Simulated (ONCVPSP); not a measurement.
# Gallium: generating and testing an ONCV potential

Do these settings give a usable potential? It is generated, then checked for transferability, scattering, ghosts and hardness.

The numbers are computed with ONCVPSP 4.0.1.1 (patched build) (PBE, scalar-relativistic, spin-unpolarised reference atom).

### Step 1. The atom and the settings

Typed settings, in words:

```json
{
 "element": "gallium (Ga, Z = 31)",
 "type": "optimised norm-conserving Vanderbilt (ONCV)",
 "frozen core": "[Ne]",
 "valence charge": "21",
 "reference configuration": "3s2 3p6 3d10 4s1.75 4p1.25",
 "partial waves": "3s+4s: rc 1.05 bohr, ncon 4, nbas 8, qcut 12.7 1/bohr, 3 projectors, debl 3.3 Ha; 3p+4p: rc 1.10 bohr, ncon 3, nbas 6, qcut 14.3 1/bohr, 2 projectors; 3d: rc 0.80 bohr, ncon 5, nbas 9, qcut 23.7 1/bohr, local",
 "local potential": "the d channel",
 "core correction": "not asked for"
}
```

An earlier all-electron run gives the scale for the radii.

All-electron outer shells of the reference configuration (PBE, scalar-relativistic, ld1.x):

```csv
shell,level (eV),outermost node (bohr),outermost maximum (bohr)
2s,-1262.81,0.07,0.18
2p,-1099.32,–,0.15
3s,-148.63,0.27,0.56
3p,-99.37,0.24,0.56
3d,-19.65,–,0.53
4s,-9.24,0.81,1.90
4p,-2.78,0.87,2.53
```

### Step 2. Generation

Ga.dat

```
# ATOM AND REFERENCE CONFIGURATION
# atsym  z   nc   nv     iexc    psfile
  Ga 31.00    3    5        4      upf
#
#   n    l    f
    1    0    2.00
    2    0    2.00
    2    1    6.00
    3    0    2.00
    3    1    6.00
    3    2   10.00
    4    0    1.75
    4    1    1.25
#
# PSEUDOPOTENTIAL AND OPTIMIZATION
# lmax
    2
#
#   l,   rc,      ep,       ncon, nbas, qcut
    0    1.05    0.00    4    8   12.70
    1    1.10    0.00    3    6   14.30
    2    0.80    0.00    5    9   23.70
#
# LOCAL POTENTIAL
# lloc, lpopt,  rc(5),   dvloc0
    2    5    0.80    0.00
#
# VANDERBILT-KLEINMAN-BYLANDER PROJECTORs
# l, nproj, debl
    0    3    3.30
    1    2    2.00
    2    0    1.90
#
# MODEL CORE CHARGE
# icmod, fcfact, rcfact
    0    0.00    0.00
#
# LOG DERIVATIVE ANALYSIS
# epsh1, epsh2, depsh
   -7.00    5.00    0.04
#
# OUTPUT GRID
# rlmax, drl
    6.00    0.01
#
# TEST CONFIGURATIONS
# ncnf
    4
# nvcnf
#   n    l    f
    5
    3    0    2.00
    3    1    6.00
    3    2   10.00
    4    0    2.00
    4    1    1.00
#
    5
    3    0    2.00
    3    1    6.00
    3    2   10.00
    4    0    2.00
    4    1    0.00
#
    5
    3    0    2.00
    3    1    6.00
    3    2   10.00
    4    0    1.00
    4    1    0.00
#
    5
    3    0    2.00
    3    1    6.00
    3    2   10.00
    4    0    0.00
    4    1    3.00
#
```

The run is started by

```
$ oncvpsp.x < Ga.dat > Ga.out
```

Output in Ga.out (without the consistency checks and plot data):

```text
ONCVPSP  (Optimized Norm-Conservinng Vanderbilt PSeudopotential)
scalar-relativistic version 4.0.1.1, modified

#   n    l    f        energy (Ha)
    1    0    2.00    -3.7596299E+02
    2    0    2.00    -4.6407468E+01
    2    1    6.00    -4.0399411E+01
    3    0    2.00    -5.4621266E+00
    3    1    6.00    -3.6516038E+00
    3    2   10.00    -7.2202106E-01
    4    0    1.75    -3.3962037E-01
    4    1    1.25    -1.0228636E-01

Reference configufation results
  iterations    30
  all-electron total energy (Ha)   -1.94387887D+03

Begin loop to  construct optimized pseudo wave functions
and semi-local pseudopoentials for all angular momenta

   Wellstate for l =  0  n =  6
     eigenvalue =   2.9604
     asymptotic potential =   3.4604
     half-point radius =  3.1749

Calculating optimized projector #   1

 for l=   0

    Fraction of norm inside rc  0.933129
    Optimizing pswf for qcut=  12.71 a_B^-1,  ecut=  80.80 Ha
    Residual kinetic energy error=  6.81D-07 Ha

    Energy error per electron        Cutoff
         Ha          eV             Ha
         0.01000     0.27211       41.92
         0.00100     0.02721       55.28
         0.00010     0.00272       64.90
         0.00001     0.00027       72.68

Calculating optimized projector #   2

 for l=   0

    Fraction of norm inside rc  0.040230
    Optimizing pswf for qcut=  12.71 a_B^-1,  ecut=  80.80 Ha
    Residual kinetic energy error=  5.86D-07 Ha

    Energy error per electron        Cutoff
         Ha          eV             Ha
         0.01000     0.27211       28.52
         0.00100     0.02721       47.94
         0.00010     0.00272       61.14
         0.00001     0.00027       70.63

Calculating optimized projector #   3

 for l=   0

    Fraction of norm inside rc  0.036219
    Optimizing pswf for qcut=  12.71 a_B^-1,  ecut=  80.80 Ha
    Residual kinetic energy error=  1.51D-06 Ha

    Energy error per electron        Cutoff
         Ha          eV             Ha
         0.01000     0.27211       31.86
         0.00100     0.02721       50.75
         0.00010     0.00272       64.09
         0.00001     0.00027       74.00

Calculating optimized projector #   1

 for l=   1

    Fraction of norm inside rc  0.922480
    Optimizing pswf for qcut=  14.28 a_B^-1,  ecut= 102.01 Ha
    Residual kinetic energy error=  5.16D-09 Ha

    Energy error per electron        Cutoff
         Ha          eV             Ha
         0.01000     0.27211       44.08
         0.00100     0.02721       56.08
         0.00010     0.00272       66.04
         0.00001     0.00027       74.55

Calculating optimized projector #   2

 for l=   1

    Fraction of norm inside rc  0.018129
    Optimizing pswf for qcut=  14.28 a_B^-1,  ecut= 102.01 Ha
    Residual kinetic energy error=  3.42D-10 Ha

    Energy error per electron        Cutoff
         Ha          eV             Ha
         0.01000     0.27211       27.10
         0.00100     0.02721       40.71
         0.00010     0.00272       52.94
         0.00001     0.00027       63.68

Calculating optimized projector #   1

 for l=   2

    Fraction of norm inside rc  0.593437
    Optimizing pswf for qcut=  23.68 a_B^-1,  ecut= 280.38 Ha
    Residual kinetic energy error=  3.51D-08 Ha

    Energy error per electron        Cutoff
         Ha          eV             Ha
         0.01000     0.27211      152.56
         0.00100     0.02721      186.11
         0.00010     0.00272      213.95
         0.00001     0.00027      236.47

Construct Vanderbilt / Kleinmman-Bylander projectors

B matrix Hermiticity error, ll=   0
   1   2    7.7479E-04
   1   3    1.1060E-03
   2   3   -1.3470E-04

  Orthonormal projector coefficients  5.7024E+01  1.1277E+01  8.6096E-01

B matrix Hermiticity error, ll=   1
   1   2    3.2477E-04

  Orthonormal projector coefficients  3.1637E+01  6.5925E+00

Pseudoatom total energy -259.075310

Diagnostic tests using Vanderbilt-Kleinman-Bylander pseudopotentials
  1 or more projectors used as specified by nproj input data

   l    rcore       rmatch      e in        delta e   norm test  slope test

   0   1.0511546   1.0830699  -5.4621266   0.0000131   1.0002888   1.0002759
   0   1.0511546   1.0830699  -0.3396204   0.0000138   1.0000747   1.0000632
   0   1.0511546   1.0830699   2.9603796   0.0001883   1.0004855   1.0004855

   1   1.1026824   1.1361622  -3.6516038   0.0000308   1.0002117   1.0002269
   1   1.1026824   1.1361622  -0.1022864   0.0000094   1.0001220   1.0000864

   2   0.8030775   0.8274607  -0.7220211  -0.0000012   1.0000036   1.0000139

 Testing for bound ghosts
   n   l    E NL Schr. Eq   E Basis Diag.   E Cutoff

   1   0       -5.462113       -5.462105    317.02
   2   0       -0.339607       -0.112951    317.02

   2   1       -3.651573       -3.650408    128.22
   3   1       -0.102277        0.247542    128.22

 Testing for highly-localized positive-energy ghosts
       l    <radius>/rc     E Basis Diag.   E Cutoff

       0        0.494873       26.162722    317.02  WARNING - GHOST(+)

Test configuration 0

   n   l     f        eae           eps        diff
   1   0  2.0000 -375.96299114
   2   0  2.0000  -46.40746776
   2   1  6.0000  -40.39941071
   3   0  2.0000   -5.46212656   -5.46211346    1.31D-05
   3   1  6.0000   -3.65160384   -3.65157304    3.08D-05
   3   2 10.0000   -0.72202106   -0.72202228   -1.22D-06
   4   0  1.7500   -0.33962037   -0.33960661    1.38D-05
   4   1  1.2500   -0.10228636   -0.10227698    9.39D-06

    Total energies and differences
      AE_ref= -1.94387887D+03  AE_tst= -1.94387887D+03  dif=  0.00D+00
      PS_ref= -2.59075310D+02  PS_tst= -2.59075310D+02  dif=  4.55D-13
      PSP excitation error= -4.55D-13

Test configuration 1

   n   l     f        eae           eps        diff
   1   0  2.0000 -375.94425129
   2   0  2.0000  -46.38958798
   2   1  6.0000  -40.38149478
   3   0  2.0000   -5.44352838   -5.44354622   -1.78D-05
   3   1  6.0000   -3.63301169   -3.63299067    2.10D-05
   3   2 10.0000   -0.70391502   -0.70389426    2.08D-05
   4   0  2.0000   -0.32885947   -0.32884811    1.14D-05
   4   1  1.0000   -0.09478380   -0.09477443    9.37D-06

    Total energies and differences
      AE_ref= -1.94387887D+03  AE_tst= -1.94393780D+03  dif= -5.89D-02
      PS_ref= -2.59075310D+02  PS_tst= -2.59134240D+02  dif= -5.89D-02
      PSP excitation error=  5.04D-06

Test configuration 2

   n   l     f        eae           eps        diff
   1   0  2.0000 -376.25088414
   2   0  2.0000  -46.69347132
   2   1  6.0000  -40.68571976
   3   0  2.0000   -5.74784119   -5.74776037    8.08D-05
   3   1  6.0000   -3.93746457   -3.93735726    1.07D-04
   3   2 10.0000   -1.00775638   -1.00773642    2.00D-05
   4   0  2.0000   -0.60019325   -0.60017041    2.28D-05

    Total energies and differences
      AE_ref= -1.94387887D+03  AE_tst= -1.94372876D+03  dif=  1.50D-01
      PS_ref= -2.59075310D+02  PS_tst= -2.58925191D+02  dif=  1.50D-01
      PSP excitation error= -6.75D-06

Test configuration 3

   n   l     f        eae           eps        diff
   1   0  2.0000 -376.70002363
   2   0  2.0000  -47.13262576
   2   1  6.0000  -41.12570041
   3   0  2.0000   -6.19075951   -6.19037417    3.85D-04
   3   1  6.0000   -4.38038008   -4.38008046    3.00D-04
   3   2 10.0000   -1.44638641   -1.44650628   -1.20D-04
   4   0  1.0000   -0.95804225   -0.95797545    6.68D-05

    Total energies and differences
      AE_ref= -1.94387887D+03  AE_tst= -1.94295231D+03  dif=  9.27D-01
      PS_ref= -2.59075310D+02  PS_tst= -2.58148696D+02  dif=  9.27D-01
      PSP excitation error= -4.81D-05

Test configuration 4

   n   l     f        eae           eps        diff
   1   0  2.0000 -376.08068860
   2   0  2.0000  -46.51936368
   2   1  6.0000  -40.51148954
   3   0  2.0000   -5.57917813   -5.57896907    2.09D-04
   3   1  6.0000   -3.76853753   -3.76845711    8.04D-05
   3   2 10.0000   -0.83539303   -0.83556181   -1.69D-04
   4   1  3.0000   -0.14769095   -0.14767892    1.20D-05

    Total energies and differences
      AE_ref= -1.94387887D+03  AE_tst= -1.94344641D+03  dif=  4.32D-01
      PS_ref= -2.59075310D+02  PS_tst= -2.58642831D+02  dif=  4.32D-01
      PSP excitation error= -1.43D-05
```

Wall time 5.2 s (1 thread of Neoverse-N1, shared host).

All-electron and pseudo partial waves u(r) = r·R(r), from the program's wave files:

```tsv
r (bohr)	3s AE	3s PS	3p AE	3p PS
0.055	0.1193	0.1518	-0.4298	0.0351
0.110	-0.5883	0.3063	-0.6925	0.1350
0.165	-0.7223	0.4648	-0.5383	0.2875
0.220	-0.4064	0.6259	-0.1562	0.4742
0.275	0.0786	0.7850	0.2761	0.6736
0.330	0.5514	0.9353	0.6594	0.8651
0.385	0.9276	1.0681	0.9534	1.0311
0.440	1.1844	1.1749	1.1518	1.1595
0.495	1.3293	1.2486	1.2644	1.2435
0.550	1.3830	1.2850	1.3076	1.2822
0.605	1.3704	1.2842	1.2997	1.2802
0.660	1.3119	1.2489	1.2557	1.2443
0.715	1.2248	1.1853	1.1882	1.1832
0.770	1.1223	1.1010	1.1068	1.1054
0.825	1.0134	1.0038	1.0184	1.0186
0.880	0.9048	0.9013	0.9282	0.9287
0.935	0.8004	0.7995	0.8395	0.8398
0.990	0.7029	0.7026	0.7545	0.7546
1.045	0.6134	0.6132	0.6747	0.6746
1.100	0.5327	0.5325	0.6008	0.6007
1.155	0.4606	0.4604	0.5331	0.5330
1.210	0.3967	0.3966	0.4716	0.4715
1.265	0.3407	0.3406	0.4161	0.4160
1.320	0.2918	0.2917	0.3663	0.3663
1.375	0.2493	0.2492	0.3219	0.3218
1.430	0.2126	0.2126	0.2824	0.2823
```

### Step 3. Transferability, from the output's test configurations

Excitation and ionisation energies from 3s2 3p6 3d10 4s1.75 4p1.25, with the error of the potential.

```csv
valence configuration,charge,ΔE all-electron (eV),error AE − PS (meV)
3s2 3p6 3d10 4s2 4p1,0,-1.603,+0.1
3s2 3p6 3d10 4s2 4p0,+1,4.085,-0.2
3s2 3p6 3d10 4s1 4p0,+2,25.213,-1.3
3s2 3p6 3d10 4s0 4p3,0,11.768,-0.4
```

### Step 4. Does it scatter like the atom?

Taken from the files of the generation run. The phase is arctan(r·R′/R) of the radial function R, unwrapped, with energies in Ha. A pole is an energy at which the radial function vanishes at the test radius. The pseudo phase is shifted by a multiple of π to meet the all-electron one at the reference energy. Levels narrower than the energy grid can be missing from the poles. The last column is the largest difference on the grid between −0.5 and +0.5 Ha.

| channel | radius (bohr) | reference (Ha) | poles AE | poles PS | window around the reference with phases within 0.05 rad (Ha) | largest difference near zero (rad) |
| --- | --- | --- | --- | --- | --- | --- |
| s | 1.06 | -0.34 | -4.36 | -4.36 | the whole range | 0.000 |
| p | 1.12 | -0.10 | -2.68 | -2.68 | the whole range | 0.000 |
| d | 0.81 | -0.72 | 3.14 | 3.26 | the whole range | 0.001 |

Phases (rad) along the scan:

```tsv
E (Ha)	d AE	d PS	s AE	s PS
-6.96	0.980	0.985	0.214	0.214
-6.32	0.916	0.923	-0.675	-0.675
-5.68	0.833	0.841	-1.209	-1.209
-5.04	0.722	0.730	-1.440	-1.440
-4.40	0.567	0.576	-1.564	-1.564
-3.76	0.349	0.359	-1.645	-1.645
-3.12	0.055	0.064	-1.707	-1.707
-2.48	-0.294	-0.289	-1.761	-1.761
-1.84	-0.629	-0.627	-1.812	-1.812
-1.20	-0.895	-0.895	-1.866	-1.866
-0.56	-1.089	-1.089	-1.926	-1.926
0.08	-1.229	-1.229	-1.998	-1.998
0.72	-1.333	-1.331	-2.090	-2.090
1.36	-1.414	-1.411	-2.214	-2.214
2.00	-1.479	-1.474	-2.392	-2.392
2.64	-1.533	-1.527	-2.652	-2.652
3.28	-1.581	-1.572	-3.011	-3.011
3.92	-1.624	-1.613	-3.416	-3.416
4.56	-1.665	-1.651	-3.760	-3.760
```

### Step 5. Plane-wave cutoff and ghosts

Read off the output, the cutoffs (Ha) at which the residual kinetic energy of the hardest occupied pseudo-wave falls to 1 and 0.1 mHa per electron: 186 Ha and 214 Ha.

The program's own ghost test: no bound ghost flagged; GHOST(+) flagged for s at 711.9 eV.

Cutoff (Ha) at which the first wave of each channel reaches a given error (Ha per electron):

```tsv
error	s	p	d
1.0e-02	41.9	44.1	152.6
3.2e-03	49.1	50.1	170.1
1.0e-03	55.3	56.1	186.1
3.2e-04	60.4	61.0	200.9
1.0e-04	64.9	66.0	213.9
3.2e-05	68.7	70.5	225.2
1.0e-05	72.7	74.5	236.5
```

### Step 6. Results

| quantity | value |
| --- | --- |
| cutoffs for 1 and 0.1 mHa per electron, occupied waves | 186 Ha and 214 Ha |
| bound ghosts | none found |
| GHOST(+) flags | s at 712 eV |
| largest test error (AE − PS) | -1.3 meV, for 3s2 3p6 3d10 4s1 4p0 |
| largest phase difference near zero energy, channels read | 0.001 rad |

In words: By total energies transferability is very good: the largest error is 1.3 meV on 25.2 eV, for 3s2 3p6 3d10 4s1 4p0. The potential is very hard: the looser tolerance needs 186 Ha. At the looser tolerance the 3d wave is the slowest; 3p needs 56 Ha. The program's ghost test flags no bound state. Near zero energy the phases of the channels with partial waves agree within 0.001 rad. The program also flags highly localised states, GHOST(+) (s). All of this concerns the isolated atom, not yet a solid.
